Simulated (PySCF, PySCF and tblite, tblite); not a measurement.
# 3,3-dibromoacrylic acid (C3H2Br2O2): a path driven as rotation about a bond, and NMR exchange

Aim: the barrier and rate of rotation about a bond in 3,3-dibromoacrylic acid (C3H2Br2O2) (`O=C(O)C=C(Br)Br`), and what it does to NMR lines.

Programs: PySCF 2.14.0 with density-fitted response routines of our own, and tblite 0.8.0. All values are computed, except where a source is named. Atoms count from 0 throughout.

## Step 1: The starting structure

9 atoms, charge 0, multiplicity 1; geometry from: force field or distance geometry start.

Bonds of the start (Å): C1–C3 1.46, C1–O2 1.34, C3–C4 1.35, C3–H8 1.07, C4–Br5 1.89, C4–Br6 1.86, O0–C1 1.23, O2–H7 0.98.

## Step 2: GFN2-xTB relaxation, start minimum

The job: settings as JSON, then the geometry in Å.

```
{"job": {"xc": "GFN2-xTB", "basis": "xTB", "kind": "relax"}, "charge": 0, "multiplicity": 1}
O      1.265800    -0.672700     1.214000
C      0.958500    -0.285700     0.091500
O      1.877100    -0.272200    -0.890200
C     -0.325000     0.203800    -0.413200
C     -1.454400     0.310100     0.315300
Br    -3.015600     0.960500    -0.532800
Br    -1.673900    -0.111100     2.110500
H      2.693700    -0.600200    -0.468200
H     -0.312600     0.473500    -1.452000
```

Launch:

```
> OMP_NUM_THREADS=1 python ens_run.py task.json out
```

The driver reads the study from task.json and runs its stages one after another.

Log:

```text
step      E/eV     max force
  0    -645.20362    1.728
  1    -645.22216    1.703
  2    -645.24522    0.442
  3    -645.25224    0.385
  4    -645.26727    0.371
  5    -645.27468    0.287
  6    -645.27793    0.198
  7    -645.27965    0.124
  8    -645.28056    0.103
  9    -645.28121    0.083
 10    -645.28181    0.078
 11    -645.28248    0.095
 12    -645.28327    0.098
 13    -645.28413    0.096
 14    -645.28485    0.082
 15    -645.28528    0.054
 16    -645.28553    0.052
 17    -645.28576    0.050
 18    -645.28596    0.044
 19    -645.28609    0.036
 20    -645.28618    0.030
 21    -645.28625    0.034
 22    -645.28632    0.032
 23    -645.28636    0.019
 24    -645.28637    0.009
 25    -645.28638    0.006
 26    -645.28638    0.005
 27    -645.28638    0.004
 28    -645.28638    0.004
 29    -645.28638    0.001
```

Gain 0.083 eV; displacement 0.06 Å root mean square.

## Step 3: Relaxed scan, rotation

The job: settings as JSON, then the geometry in Å.

```
{"job": {"xc": "GFN2-xTB", "basis": "xTB", "coordinate": [["t", [0, 1, 2, 7], 0.5], ["t", [3, 1, 2, 7], 0.5]], "kind": "drive"}, "charge": 0, "multiplicity": 1}
O      1.146547    -0.643302     1.232483
C      0.949792    -0.284814     0.100919
O      1.896484    -0.286169    -0.844548
C     -0.326990     0.207403    -0.441756
C     -1.441042     0.314894     0.283877
Br    -3.039238     0.953928    -0.481173
Br    -1.589905    -0.129737     2.092676
H      2.735954    -0.611087    -0.482710
H     -0.318040     0.484878    -1.484948
```

Log:

```text
point  coordinate     E/eV
  0    104.400     -645.25378
  1    119.000     -645.16317
  2    133.800     -645.03403
  3    148.800     -644.89492
  4    164.200     -644.77892
  5    179.800     -644.71776
  6    195.300     -644.72206
  7    210.600     -644.77577
  8    225.700     -644.85014
  9    240.500     -644.91927
 10    255.300     -644.96654
 11    270.000     -644.98085
```

The highest point is number 5, 12.4 kcal/mol above the first.

## Step 4: Nudged elastic band, leg 1

The job, as its differences from that of step 3:

```diff
@@ -1,2 +1,2 @@
-{"job": {"xc": "GFN2-xTB", "basis": "xTB", "coordinate": [["t", [0, 1, 2, 7], 0.5], ["t", [3, 1, 2, 7], 0.5]], "kind": "drive"}, "charge": 0, "multiplicity": 1}
+{"job": {"xc": "GFN2-xTB", "basis": "xTB", "kind": "neb"}, "charge": 0, "multiplicity": 1}
 O      1.146547    -0.643302     1.232483
```

Log:

```text
image   E - E0 / eV
  0       0.0000
  1       0.0766
  2       0.3687
  3       0.5741
  4       0.4708
  5       0.3217
  6       0.3009
```

The highest point is number 3, 13.2 kcal/mol above the first.

## Step 5: Saddle search, leg 1

The job: settings as JSON, then the geometry in Å.

```
{"job": {"xc": "GFN2-xTB", "basis": "xTB", "kind": "saddle"}, "charge": 0, "multiplicity": 1}
O      1.132526    -0.509424     1.427561
C      1.021546    -0.186405     0.280528
O      2.097342    -0.068496    -0.555019
C     -0.244282     0.199676    -0.369795
C     -1.412512     0.273015     0.273762
Br    -2.981330     0.814025    -0.621036
Br    -1.669074    -0.136171     2.077019
H      2.246134    -0.848752    -1.096638
H     -0.190351     0.462532    -1.416381
```

Log:

```text
step      E/eV     max force
  0    -644.71228   0.0237
  1    -644.71248   0.0116
  2    -644.71248   0.0000
lowest wavenumbers (cm-1): -578.6 52.0 119.5 128.0 167.4 238.6
```

Point group C1; 1 imaginary mode, 579i cm⁻¹, carried by H7. Steps downhill from it reached both ends.

## Step 6: Shieldings, start: PBE0/pcSseg-1

The job: settings as JSON, then the geometry in Å.

```
{"job": {"kind": "nmr", "xc": "PBE0", "basis": "pcSseg-1", "pop": false}, "charge": 0, "multiplicity": 1}
O      1.146547    -0.643302     1.232483
C      0.949792    -0.284814     0.100919
O      1.896484    -0.286169    -0.844548
C     -0.326990     0.207403    -0.441756
C     -1.441042     0.314894     0.283877
Br    -3.039238     0.953928    -0.481173
Br    -1.589905    -0.129737     2.092676
H      2.735954    -0.611087    -0.482710
H     -0.318040     0.484878    -1.484948
```

Log:

```text
coarse grid: 45512 points
cycle   1  E = -5412.6026165988  dE = -1.076e+00  |g| = 1.364e+00  |ddm| = 3.347e+00
cycle   2  E = -5412.0714595384  dE =  5.312e-01  |g| = 1.932e+00  |ddm| = 2.461e+00
cycle   3  E = -5412.7367593128  dE = -6.653e-01  |g| = 5.939e-01  |ddm| = 2.151e+00
cycle   4  E = -5412.7980742226  dE = -6.131e-02  |g| = 1.857e-01  |ddm| = 4.975e-01
cycle   5  E = -5412.8034011608  dE = -5.327e-03  |g| = 5.650e-02  |ddm| = 1.500e-01
cycle   6  E = -5412.8038893276  dE = -4.882e-04  |g| = 1.956e-02  |ddm| = 4.834e-02
cycle   7  E = -5412.8039570783  dE = -6.775e-05  |g| = 7.117e-03  |ddm| = 1.995e-02
cycle   8  E = -5412.8039690879  dE = -1.201e-05  |g| = 1.299e-03  |ddm| = 6.454e-03
cycle   9  E = -5412.8039693735  dE = -2.856e-07  |g| = 4.759e-04  |ddm| = 1.776e-03
final grid: 92936 points
cycle  10  E = -5412.8039342768  dE =  8.205e-08  |g| = 7.641e-04  |ddm| = 1.624e-03
cycle  11  E = -5412.8039339965  dE =  2.803e-07  |g| = 1.305e-03  |ddm| = 2.031e-03
cycle  12  E = -5412.8039344282  dE = -4.317e-07  |g| = 1.059e-04  |ddm| = 1.223e-03
cycle  13  E = -5412.8039344310  dE = -2.823e-09  |g| = 1.420e-05  |ddm| = 1.091e-04
cycle  14  E = -5412.8039344311  dE = -3.820e-11  |g| = 3.959e-06  |ddm| = 1.404e-05
converged SCF energy = -5412.8039344311

GIAO shielding tensors (ppm)
atom      isotropic    diamagn.    paramagn.     s11        s22        s33       span
  0 O      -85.492     402.233    -487.725   -301.581   -248.264    293.369    594.950
  1 C       20.021     245.512    -225.492    -78.852     62.659     76.255    155.107
  2 O      123.395     390.733    -267.338    -12.465    136.724    245.926    258.391
  3 C       55.813     251.400    -195.587    -48.278     85.218    130.498    178.776
  4 C       16.928     247.411    -230.482    -65.777     36.438     80.124    145.900
  5 Br    1603.142    3119.503   -1516.361    964.285   1111.606   2733.534   1769.248
  6 Br    1603.456    3119.117   -1515.661   1023.199   1324.787   2462.383   1439.184
  7 H       25.561      29.455      -3.894     20.594     22.158     33.932     13.338
  8 H       24.806      29.603      -4.797     20.821     22.058     31.540     10.719
```

Run time: 23 s. Hardware: 1 thread of Arm Neoverse V1, shared host; peak memory 0.77 GiB.

Key values: HOMO -7.86 eV, LUMO -2.00 eV; dipole 1.62 D.

## Step 7: Shieldings, saddle of leg 1: PBE0/pcSseg-1

The job: settings as JSON, then the geometry in Å.

```
{"job": {"kind": "nmr", "xc": "PBE0", "basis": "pcSseg-1", "pop": false}, "charge": 0, "multiplicity": 1}
O      1.138645    -0.485550     1.433171
C      1.024776    -0.177535     0.282140
O      2.099450    -0.085345    -0.558046
C     -0.240359     0.212535    -0.367695
C     -1.411635     0.271249     0.272701
Br    -2.983151     0.801756    -0.624122
Br    -1.671752    -0.154138     2.072211
H      2.227239    -0.869547    -1.099066
H     -0.183214     0.486574    -1.411294
```

Log:

```text
coarse grid: 45512 points
cycle   1  E = -5412.5640997289  dE = -1.077e+00  |g| = 1.391e+00  |ddm| = 3.321e+00
cycle   2  E = -5411.8804556387  dE =  6.836e-01  |g| = 2.113e+00  |ddm| = 2.892e+00
cycle   3  E = -5412.7118959077  dE = -8.314e-01  |g| = 6.022e-01  |ddm| = 2.557e+00
cycle   4  E = -5412.7770237189  dE = -6.513e-02  |g| = 1.859e-01  |ddm| = 5.233e-01
cycle   5  E = -5412.7824045909  dE = -5.381e-03  |g| = 5.876e-02  |ddm| = 1.838e-01
cycle   6  E = -5412.7830028954  dE = -5.983e-04  |g| = 1.139e-02  |ddm| = 5.585e-02
cycle   7  E = -5412.7830187021  dE = -1.581e-05  |g| = 5.012e-03  |ddm| = 1.047e-02
cycle   8  E = -5412.7830243605  dE = -5.658e-06  |g| = 1.813e-03  |ddm| = 5.398e-03
final grid: 92936 points
cycle   9  E = -5412.7830370389  dE =  1.786e-06  |g| = 3.598e-03  |ddm| = 4.222e-03
cycle  10  E = -5412.7830289539  dE =  8.085e-06  |g| = 7.411e-03  |ddm| = 7.754e-03
cycle  11  E = -5412.7830395318  dE = -1.058e-05  |g| = 2.924e-04  |ddm| = 5.170e-03
cycle  12  E = -5412.7830395490  dE = -1.714e-08  |g| = 7.042e-05  |ddm| = 3.095e-04
cycle  13  E = -5412.7830395500  dE = -1.020e-09  |g| = 9.670e-06  |ddm| = 6.456e-05
cycle  14  E = -5412.7830395500  dE = -2.183e-11  |g| = 8.542e-06  |ddm| = 1.740e-05
converged SCF energy = -5412.7830395500

GIAO shielding tensors (ppm)
atom      isotropic    diamagn.    paramagn.     s11        s22        s33       span
  0 O     -183.476     401.210    -584.687   -496.611   -354.188    300.370    796.981
  1 C       17.305     244.563    -227.259    -87.665     68.659     70.920    158.585
  2 O      169.713     391.868    -222.155     88.782    165.486    254.872    166.090
  3 C       52.287     252.468    -200.182    -49.401     85.769    120.492    169.892
  4 C       14.129     248.155    -234.026    -68.720     29.725     81.382    150.102
  5 Br    1591.127    3119.771   -1528.644    963.875   1091.738   2717.770   1753.895
  6 Br    1578.514    3119.078   -1540.563    984.200   1326.663   2424.681   1440.480
  7 H       28.004      30.596      -2.592     22.479     23.842     37.692     15.213
  8 H       24.756      30.142      -5.386     20.917     21.526     31.826     10.909
```

Wall time 23 s (1 thread of Arm Neoverse V1, shared host); peak memory 0.77 GiB.

This run: HOMO -7.93 eV, LUMO -2.28 eV; dipole 2.94 D.

## Step 8: Shieldings, end: PBE0/pcSseg-1

The job: settings as JSON, then the geometry in Å.

```
{"job": {"kind": "nmr", "xc": "PBE0", "basis": "pcSseg-1", "pop": false}, "charge": 0, "multiplicity": 1}
O      1.117996    -0.489698     1.535971
C      1.056558    -0.291108     0.355458
O      2.140750    -0.413240    -0.424651
C     -0.184854     0.099397    -0.355205
C     -1.355936     0.266473     0.264957
Br    -2.897838     0.762715    -0.705316
Br    -1.648300     0.049440     2.094890
H      1.974536    -0.230459    -1.358507
H     -0.134977     0.254661    -1.424701
```

Log:

```text
coarse grid: 45512 points
cycle   1  E = -5412.5776203248  dE = -1.060e+00  |g| = 1.383e+00  |ddm| = 3.332e+00
cycle   2  E = -5411.8590620451  dE =  7.186e-01  |g| = 2.139e+00  |ddm| = 3.095e+00
cycle   3  E = -5412.7188350088  dE = -8.598e-01  |g| = 6.239e-01  |ddm| = 2.758e+00
cycle   4  E = -5412.7864749675  dE = -6.764e-02  |g| = 1.952e-01  |ddm| = 5.330e-01
cycle   5  E = -5412.7921049908  dE = -5.630e-03  |g| = 7.044e-02  |ddm| = 1.924e-01
cycle   6  E = -5412.7929114161  dE = -8.064e-04  |g| = 1.757e-02  |ddm| = 6.372e-02
cycle   7  E = -5412.7929510479  dE = -3.963e-05  |g| = 8.841e-03  |ddm| = 2.080e-02
cycle   8  E = -5412.7929705429  dE = -1.949e-05  |g| = 1.894e-03  |ddm| = 8.540e-03
cycle   9  E = -5412.7929712074  dE = -6.644e-07  |g| = 7.281e-04  |ddm| = 2.467e-03
final grid: 92936 points
cycle  10  E = -5412.7929736558  dE =  2.212e-07  |g| = 1.202e-03  |ddm| = 2.054e-03
cycle  11  E = -5412.7929728629  dE =  7.930e-07  |g| = 2.163e-03  |ddm| = 3.098e-03
cycle  12  E = -5412.7929740235  dE = -1.161e-06  |g| = 1.691e-04  |ddm| = 1.896e-03
cycle  13  E = -5412.7929740311  dE = -7.635e-09  |g| = 2.281e-05  |ddm| = 1.893e-04
cycle  14  E = -5412.7929740312  dE = -8.276e-11  |g| = 7.033e-06  |ddm| = 2.098e-05
converged SCF energy = -5412.7929740312

GIAO shielding tensors (ppm)
atom      isotropic    diamagn.    paramagn.     s11        s22        s33       span
  0 O      -96.432     400.942    -497.374   -378.166   -234.623    323.493    701.659
  1 C       23.911     245.298    -221.386    -73.195     69.084     75.845    149.040
  2 O      127.412     389.686    -262.274    -14.093    161.345    234.983    249.077
  3 C       56.621     256.610    -199.989    -44.660     92.376    122.146    166.806
  4 C       14.753     247.587    -232.834    -67.954     31.125     81.087    149.041
  5 Br    1594.671    3120.062   -1525.391    942.688   1095.483   2745.842   1803.154
  6 Br    1585.486    3119.056   -1533.571    993.163   1347.728   2415.566   1422.404
  7 H       25.829      31.515      -5.686     20.931     24.716     31.840     10.908
  8 H       25.271      31.770      -6.499     21.455     22.139     32.219     10.764
```

It took 25 s on 1 thread of Arm Neoverse V1, shared host; peak memory 0.78 GiB.

This run: HOMO -7.88 eV, LUMO -2.11 eV; dipole 3.84 D.

## Step 9: Barriers, rates and exchange

The job: settings as JSON, then the geometry in Å.

```
{"job": {"smiles": "O=C(O)C=C(Br)Br", "charge": 0, "mult": 1, "motion": "rotation", "what": "ester", "atoms": [1, 2], "drives": [{"terms": [["t", [0, 1, 2, 7], 0.5], ["t", [3, 1, 2, 7], 0.5]], "by": 180, "n": 12}], "study": "path", "level": {"kind": "nmr", "xc": "PBE0", "basis": "pcSseg-1"}, "fields": [90, 500, 600], "first": 1, "seed": 680, "kind": "path"}, "charge": 0, "multiplicity": 1}
O      1.146547    -0.643302     1.232483
C      0.949792    -0.284814     0.100919
O      1.896484    -0.286169    -0.844548
C     -0.326990     0.207403    -0.441756
C     -1.441042     0.314894     0.283877
Br    -3.039238     0.953928    -0.481173
Br    -1.589905    -0.129737     2.092676
H      2.735954    -0.611087    -0.482710
H     -0.318040     0.484878    -1.484948
```

Log:

```text
stationary points (kcal/mol above the start)
  n  kind          group   xTB      DFT    lowest mode
  0  minimum      Cs       0.00     0.00      53.0
  1  saddle       C1      13.23    13.09    -578.6
  2  minimum      Cs       6.94     6.81      45.4

GFN2-xTB energies: T/K, barrier G, reaction G (kcal/mol), k forward, k back (1/s)
 150.00    12.13     6.66   1.31e-05   6.69e+04
 200.00    12.14     6.66      0.456   8.56e+06
 250.00    12.15     6.65        252   1.62e+08
 298.15    12.16     6.63   1.52e+04    1.1e+09
 350.00    12.18     6.61   3.61e+05   4.86e+09
 400.00    12.21     6.59   3.55e+06   1.42e+10
 500.00    12.29     6.55   8.87e+07   6.45e+10

PBE0/pcSseg-1 + D3(BJ) energies: T/K, barrier G, reaction G (kcal/mol), k forward, k back (1/s)
 150.00    11.98     6.54   2.16e-05   7.25e+04
 200.00    11.99     6.53      0.663   9.08e+06
 250.00    12.00     6.52        339    1.7e+08
 298.15    12.01     6.51   1.95e+04   1.15e+09
 350.00    12.03     6.49   4.47e+05   5.03e+09
 400.00    12.06     6.47   4.28e+06   1.46e+10
 500.00    12.14     6.42   1.03e+08    6.6e+10
```

Barriers by level (kcal/mol; entropies in cal/(mol K)). Zero-point and thermal terms come from xTB in every row. ΔG‡ leaves symmetry out; the rate counts equivalent paths (a factor of 2); effective ΔG‡, where given, is the barrier that would give that rate by Eyring's equation alone:

| level | ΔE‡ | with zero-point | ΔH‡ | ΔS‡ | ΔG‡ (298 K) | ΔE of reaction | k at 298 K (1/s) | effective ΔG‡ |
| --- | --- | --- | --- | --- | --- | --- | --- | --- |
| GFN2-xTB | 13.23 | 12.14 | 12.06 | -0.3 | 12.16 | 6.94 | 1.5e+04 | 11.75 |
| PBE0/pcSseg-1 + D3(BJ) | 13.09 | 11.99 | 11.91 | -0.3 | 12.01 | 6.81 | 2e+04 | 11.60 |

Sites that the driver pairs across this motion, and where their lines would merge (no couplings; faster rotations or exchange between molecules can average them sooner):

| nucleus | sites: shielding (ppm) | proton frequency (MHz) | spread (Hz) | coalescence (K) | lines at 298 K |
| --- | --- | --- | --- | --- | --- |
| 17O | O0: -85.5; O0 (end): -96.4 | 600 | 890 | not given | – |
| 13C | C1: 20.0; C1 (end): 23.9 | 600 | 587 | not given | – |
| 13C | C4: 16.9; C4 (end): 14.8 | 600 | 328 | not given | – |
| 17O | O2: 123.4; O2 (end): 127.4 | 600 | 327 | not given | – |
| 1H | H8: 24.81; H8 (end): 25.27 | 600 | 279 | not given | – |
| 1H | H7: 25.56; H7 (end): 25.83 | 600 | 161 | not given | – |
| 13C | C3: 55.8; C3 (end): 56.6 | 600 | 122 | not given | – |

A dash: the driver gave no coalescence for this row (it judged the minor form too scarce).

Rows that set an atom against itself at the end compare its shielding in the two forms.

Lines of quadrupolar nuclei are broad, so their coalescence could hardly be seen.

## Step 10: Outcome

| quantity | value |
| --- | --- |
| barrier (PBE0/pcSseg-1 + D3(BJ)) | ΔE‡ 13.1, ΔG‡(298 K) 12.0 kcal/mol |
| barrier (GFN2-xTB) | ΔE‡ 13.2 kcal/mol |
| rate at 298 K | 2e+04 s⁻¹ |
| end of the path | 6.8 kcal/mol from the start |

**Reading.** The barrier is 13.1 kcal/mol at the DFT level (xTB: 13.2); with thermal terms and the count of paths the DFT value gives a rate of 2e+04 s⁻¹ at 298 K. An error of 1.4 kcal/mol changes that rate tenfold.
